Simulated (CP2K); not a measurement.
**C3H4BClS (SMILES ClC1=CCSB1), step by step**

We compute a structure relaxation (PM6), then vibrational wavenumbers of C3H4BClS. 

Program for the calculation: CP2K 2026.2.

1 further run of the same task is left out (it didn't finish).

### 1 Starting point

The species is C3H4BClS (10 atoms), meant as a singlet with charge 0. SMILES: `ClC1=CCSB1`. Geometry: a rough force-field guess. The run starts from this shape.

Bond lengths: Cl1–C2 1.792 Å, C2–C3 1.325 Å, C3–C4 1.452 Å, C4–S5 1.834 Å, C2–B6 1.554 Å, S5–B6 1.857 Å, C3–H7 1.103 Å, C4–H8 1.137 Å, C4–H9 1.122 Å, B6–H10 1.167 Å. Some angles: Cl1–C2–C3 122.3°, Cl1–C2–B6 124.5°, C3–C2–B6 113.1°, C2–C3–C4 116.8°, C3–C4–S5 110.9°, C4–S5–B6 89.5°, C2–B6–S5 108.4°, C2–C3–H7 119.8°, C4–C3–H7 122.1°, C3–C4–H8 106.9°.

### 2 A geometry optimisation at PM6 (run 1)

Contents of mol.inp:

```
&FORCE_EVAL
    METHOD QUICKSTEP
    &DFT
        &QS
            METHOD PM6
            EPS_DEFAULT 1.0E-10
            &SE
                &COULOMB
                    CUTOFF [angstrom] 50
                    RC_RANGE [angstrom] 0
                &END COULOMB
                &EXCHANGE
                    CUTOFF [angstrom] 50
                    RC_RANGE [angstrom] 0
                &END EXCHANGE
            &END SE
        &END QS
        &POISSON
            PERIODIC NONE
            POISSON_SOLVER ANALYTIC
        &END POISSON
        &SCF
            SCF_GUESS ATOMIC
            EPS_SCF 1.0E-07
            MAX_SCF 80
            ADDED_MOS 8
            &DIAGONALIZATION
                ALGORITHM STANDARD
            &END DIAGONALIZATION
            &MIXING
                METHOD DIRECT_P_MIXING
                ALPHA 0.4
            &END MIXING
        &END SCF
        &PRINT
            &MOMENTS
                PERIODIC F
                REFERENCE COM
                MAX_MOMENT 1
            &END MOMENTS
            &MULLIKEN OFF
            &END MULLIKEN
            &HIRSHFELD OFF
            &END HIRSHFELD
        &END PRINT
    &END DFT
    &SUBSYS
        &CELL
            ABC 11.5 12.3 12.2
            PERIODIC NONE
        &END CELL
        &COORD
            Cl     1.810000    -0.535700    -2.155000
            C      0.596400    -0.050900    -0.928500
            C      0.093300    -0.908800    -0.053000
            C     -0.695000    -0.352100     1.031300
            S     -1.098700     1.407700     0.709100
            B      0.090000     1.403100    -0.717800
            H      0.446800    -1.953100    -0.045100
            H     -1.689700    -0.903700     1.032800
            H     -0.270200    -0.460400     2.063800
            H      0.800200     2.302800    -0.934500
        &END COORD
        &TOPOLOGY
            &CENTER_COORDINATES
            &END CENTER_COORDINATES
        &END TOPOLOGY
    &END SUBSYS
&END FORCE_EVAL

&MOTION
    &GEO_OPT
        OPTIMIZER LBFGS
        MAX_ITER 100
        MAX_FORCE 1.0E-04
        RMS_FORCE 6.7E-05
    &END GEO_OPT
    &PRINT
        &TRAJECTORY
            &EACH
                GEO_OPT 1
            &END EACH
        &END TRAJECTORY
        &FORCES ON
            &EACH
                GEO_OPT 1
            &END EACH
        &END FORCES
        &RESTART OFF
        &END RESTART
        &RESTART_HISTORY OFF
        &END RESTART_HISTORY
    &END PRINT
&END MOTION

&GLOBAL
    PROJECT mol
    RUN_TYPE GEO_OPT
    PRINT_LEVEL LOW
&END GLOBAL
```

On the command line:

```console
$ OMP_NUM_THREADS=1 cp2k.psmp -i mol.inp > mol.out 2>&1
```

The program printed:

```text
CP2K| version string:                                       CP2K version 2026.2
[...]
 GLOBAL| Method name                                                        CP2K
[...]
 GLOBAL| Run type                                                        GEO_OPT
[...]
                             - Atoms:                                         10
[...]
                             - Spherical basis functions:                     38
[...]
 Number of electrons:                                                         32
[...]
     1 P_Mix/Diag. 0.40E+00    0.0     0.78991341       -26.5460506157 -2.65E+01
[...]
  *** SCF run converged in    32 steps ***
[...]
 ENERGY| Total FORCE_EVAL ( QS ) energy [hartree]            -33.285708549729200
[...]
 OPT| Step number                                                              1
[...]
 OPT| Total energy [hartree]                                      -33.2960613740
[...]
 OPT| Step number                                                             38
[...]
 OPT| Total energy [hartree]                                      -33.3098413495
[...]
 OPT| Step number                                                             39
[...]
 OPT| Total energy [hartree]                                      -33.3098414559
[...]
 ***                    GEOMETRY OPTIMIZATION COMPLETED                      ***
[...]
    14 DIIS/Diag.  0.12E-06    0.0     0.00000009       -33.3098414559 -2.84E-14
  *** SCF run converged in    14 steps ***
  Core-core repulsion energy [eV]:                           2340.97700494106357
  Core Hamiltonian energy [eV]:                             -1408.47814970137665
  Two-electron integral energy [eV]:                        -3677.81147459471276
  Electronic energy [eV]:                                   -3247.38388699873303
  Total energy [eV]:                                         -906.40688205766935
  Atomic reference energy [eV]:                               906.07156063402317
  Heat of formation [kcal/mol]:                                -7.73269634171339
[...]
 SE_DIPOLE| Moment [Debye]          0.90915897       1.34447749      -1.44988244
 SE_DIPOLE| Derivative [a.u.]       0.00000000       0.00000000       0.00000000
 ENERGY| Total FORCE_EVAL ( QS ) energy [hartree]            -33.309841455905236
[...]
```

Run time: 4.2 s. Hardware: 1 thread of Intel Xeon Platinum 8259CL at 2.50GHz (Skylake/Cascade Lake), shared host; peak memory 0.19 GiB.

The path in brief:

| step | energy from the first frame kept (eV) | largest force (eV/Å) |
| --- | --- | --- |
| 1 | 0.0000 | 1.7467 |
| 3 | -0.1715 | 0.8482 |
| 5 | -0.2873 | 0.8960 |
| 7 | -0.3243 | 0.2033 |
| 9 | -0.3376 | 0.3058 |
| 11 | -0.3478 | 0.5249 |
| 13 | -0.3527 | 0.1580 |
| 15 | -0.3593 | 0.2100 |
| 17 | -0.3672 | 0.1732 |
| 19 | -0.3712 | 0.1383 |
| 21 | -0.3729 | 0.0944 |
| 23 | -0.3742 | 0.0488 |
| 25 | -0.3744 | 0.0203 |
| 27 | -0.3745 | 0.0291 |
| 29 | -0.3746 | 0.0205 |
| 31 | -0.3748 | 0.0427 |
| 33 | -0.3749 | 0.0194 |
| 35 | -0.3750 | 0.0137 |
| 37 | -0.3750 | 0.0083 |
| 39 | -0.3750 | 0.0034 |
| 40 | -0.3750 | 0.0034 |

After the run. Bond lengths: Cl1–C2 1.701 Å, C2–C3 1.340 Å, C3–C4 1.491 Å, C4–S5 1.829 Å, C2–B6 1.547 Å, S5–B6 1.767 Å, C3–H7 1.088 Å, C4–H8 1.108 Å, C4–H9 1.108 Å, B6–H10 1.181 Å. Some angles: Cl1–C2–C3 124.8°, Cl1–C2–B6 120.6°, C3–C2–B6 114.5°, C2–C3–C4 116.7°, C3–C4–S5 106.5°, C4–S5–B6 95.1°, C2–B6–S5 107.1°, C2–C3–H7 125.3°, C4–C3–H7 118.0°, C3–C4–H8 112.0°.

### 3 Vibrational wavenumbers at PM6 (run 2)

Contents of job.py:

```python
import numpy as np
from ase import Atoms
from ase.calculators.cp2k import CP2K
from ase.vibrations import Vibrations
from ase.thermochemistry import IdealGasThermo

atoms = Atoms(['Cl', 'C', 'C', 'C', 'S', 'B', 'H', 'H', 'H', 'H'],
              positions=[(7.457146, 5.549261, 4.023443),
                         (6.385458, 5.930823, 5.288430),
                         (5.865098, 5.041648, 6.145427),
                         (4.942718, 5.575908, 7.187250),
                         (4.838804, 7.380461, 6.911081),
                         (5.935059, 7.392124, 5.525847),
                         (6.062022, 3.972112, 6.138678),
                         (3.930768, 5.129663, 7.114829),
                         (5.314663, 5.377962, 8.212338),
                         (6.249864, 8.350438, 4.911778)])
atoms.set_cell([11.5, 12.4, 12.2])
atoms.center()
cp2k_input = """
&FORCE_EVAL
   METHOD QUICKSTEP
   &DFT
      &QS
         METHOD PM6
         EPS_DEFAULT 1.0E-10
         &SE
            &COULOMB
               CUTOFF [angstrom] 50
               RC_RANGE [angstrom] 0
            &END COULOMB
            &EXCHANGE
               CUTOFF [angstrom] 50
               RC_RANGE [angstrom] 0
            &END EXCHANGE
         &END SE
      &END QS
      &POISSON
         PERIODIC NONE
         POISSON_SOLVER ANALYTIC
      &END POISSON
      &SCF
         SCF_GUESS ATOMIC
         EPS_SCF 1.0E-08
         MAX_SCF 80
         ADDED_MOS 8
         &DIAGONALIZATION
            ALGORITHM STANDARD
         &END DIAGONALIZATION
         &MIXING
            METHOD DIRECT_P_MIXING
            ALPHA 0.4
         &END MIXING
      &END SCF
      &PRINT
         &MOMENTS
            PERIODIC F
            REFERENCE COM
            MAX_MOMENT 1
         &END MOMENTS
         &MULLIKEN OFF
         &END MULLIKEN
         &HIRSHFELD OFF
         &END HIRSHFELD
      &END PRINT
   &END DFT
   &SUBSYS
   &END SUBSYS
&END FORCE_EVAL
"""
calculator = CP2K(command="cp2k.psmp -s", label="molecule", inp=cp2k_input, basis_set=None, basis_set_file=None, potential_file=None, pseudo_potential=None, xc=None, cutoff=None, max_scf=None, charge=None, uks=False,
            force_eval_method=None, print_level="LOW", poisson_solver=None, stress_tensor=False)
atoms.calc = calculator
energy = atoms.get_potential_energy()
print(f"energy {energy:.6f} eV")
vib = Vibrations(atoms, delta=0.02)
vib.run()
vib.summary()
modes = vib.get_energies()[-24:]
thermo = IdealGasThermo(vib_energies=modes, potentialenergy=energy, atoms=atoms, geometry="nonlinear", symmetrynumber=1, spin=0, ignore_imag_modes=True)
thermo.get_gibbs_energy(temperature=298.15, pressure=101325.0)
```

On the command line:

```console
$ OMP_NUM_THREADS=1 python job.py
```

The program printed:

```text
energy -906.406882 eV
---------------------
  #    meV     cm^-1
---------------------
  0    1.1i      8.7i
  1    0.7i      5.4i
  2    0.1i      1.1i
  3    0.0       0.1
  4    0.0       0.2
  5    0.1       0.8
  6   18.8     151.5
  7   26.3     212.3
  8   30.2     243.3
  9   47.2     380.8
 10   52.0     419.2
 11   65.1     525.3
 12   89.9     724.8
 13   92.0     742.4
 14   99.1     799.1
 15   99.4     801.8
 16  100.6     811.6
 17  113.2     913.2
 18  113.8     918.0
 19  129.4    1043.4
 20  138.7    1118.6
 21  145.0    1169.1
 22  150.0    1209.9
 23  155.1    1250.8
 24  159.4    1286.0
 25  214.5    1729.7
 26  329.4    2656.6
 27  338.1    2727.1
 28  340.7    2747.7
 29  362.6    2924.5
---------------------
Zero-point energy: 1.705 eV
Enthalpy components at T = 298.15 K:
===============================
Enthalpy components at T = 298.15 K:
===============================
E_pot               -906.407 eV
E_ZPE                  1.705 eV
Cv_trans (0->T)        0.039 eV
Cv_rot (0->T)          0.039 eV
Cv_vib (0->T)          0.086 eV
-------------------------------
U                   -904.539 eV
===============================
(C_v -> C_p)           0.026 eV
-------------------------------
H                   -904.513 eV
===============================

Entropy components at T = 298.15 K and P = 101325.0 Pa:
=================================================
{"":15s}{"S":13s}     {"T*S:13s}
S_trans (1 bar)    0.0017453 eV/K        0.520 eV
S_rot              0.0012061 eV/K        0.360 eV
S_elec             0.0000000 eV/K        0.000 eV
S_vib              0.0004634 eV/K        0.138 eV
S (1 bar -> P)    -0.0000011 eV/K       -0.000 eV
-------------------------------------------------
S                  0.0034136 eV/K        1.018 eV
=================================================

Free energy components at T = 298.15 K and P = 101325.0 Pa:
=======================
    H       -904.513 eV
 -T*S         -1.018 eV
-----------------------
    G       -905.531 eV
=======================
```

molecule.out (excerpt; [...] marks lines left out):

```text
CP2K| version string:                                       CP2K version 2026.2
[...]
 GLOBAL| Method name                                                        CP2K
[...]
 GLOBAL| Run type                                                   ENERGY_FORCE
[...]
 *** WARNING in qs_kind_types.F:2264 :: Information provided in the input ***
 *** file regarding BASIS for KIND <Cl> will be ignored!                  ***
 *** WARNING in qs_kind_types.F:2264 :: Information provided in the input ***
 *** file regarding BASIS for KIND <C> will be ignored!                   ***
 *** WARNING in qs_kind_types.F:2264 :: Information provided in the input ***
 *** file regarding BASIS for KIND <S> will be ignored!                   ***
 *** WARNING in qs_kind_types.F:2264 :: Information provided in the input ***
 *** file regarding BASIS for KIND <B> will be ignored!                   ***
[...]
  *** SCF run converged in    30 steps ***
[...]
 SE_DIPOLE| Moment [Debye]          0.95690158       1.32976530      -1.49832407
[... 48 lines left out ...]
  *** SCF run converged in    30 steps ***
[...]
  *** SCF run converged in    35 steps ***
  Core-core repulsion energy [eV]:                           2337.645487888
```

Wall time 12 s (1 thread of Intel Xeon Platinum 8259CL at 2.50GHz (Skylake/Cascade Lake), shared host); peak memory 0.19 GiB.

### 4 Outcome

| quantity | value |
| --- | --- |
| run 1, PM6: total energy at the end | -33.30984 Eh |
| run 1, PM6: dipole moment | 2.18 D |
| run 1, PM6: heat of formation | -7.7 kcal/mol |
| run 2, PM6: lowest harmonic wavenumber | 152 cm⁻¹ |
| run 2, PM6: highest harmonic wavenumber | 2924 cm⁻¹ |
| run 2, PM6: zero-point energy | 164.5 kJ/mol |
| run 2, PM6: ideal-gas entropy at 298.15 K (symmetry number 1 as used) | 78.7 cal/(mol K) |

In words: The optimisation (run 1, PM6) took 39 steps. All 24 modes (run 2, PM6) are real, so the shape is a minimum at this level.
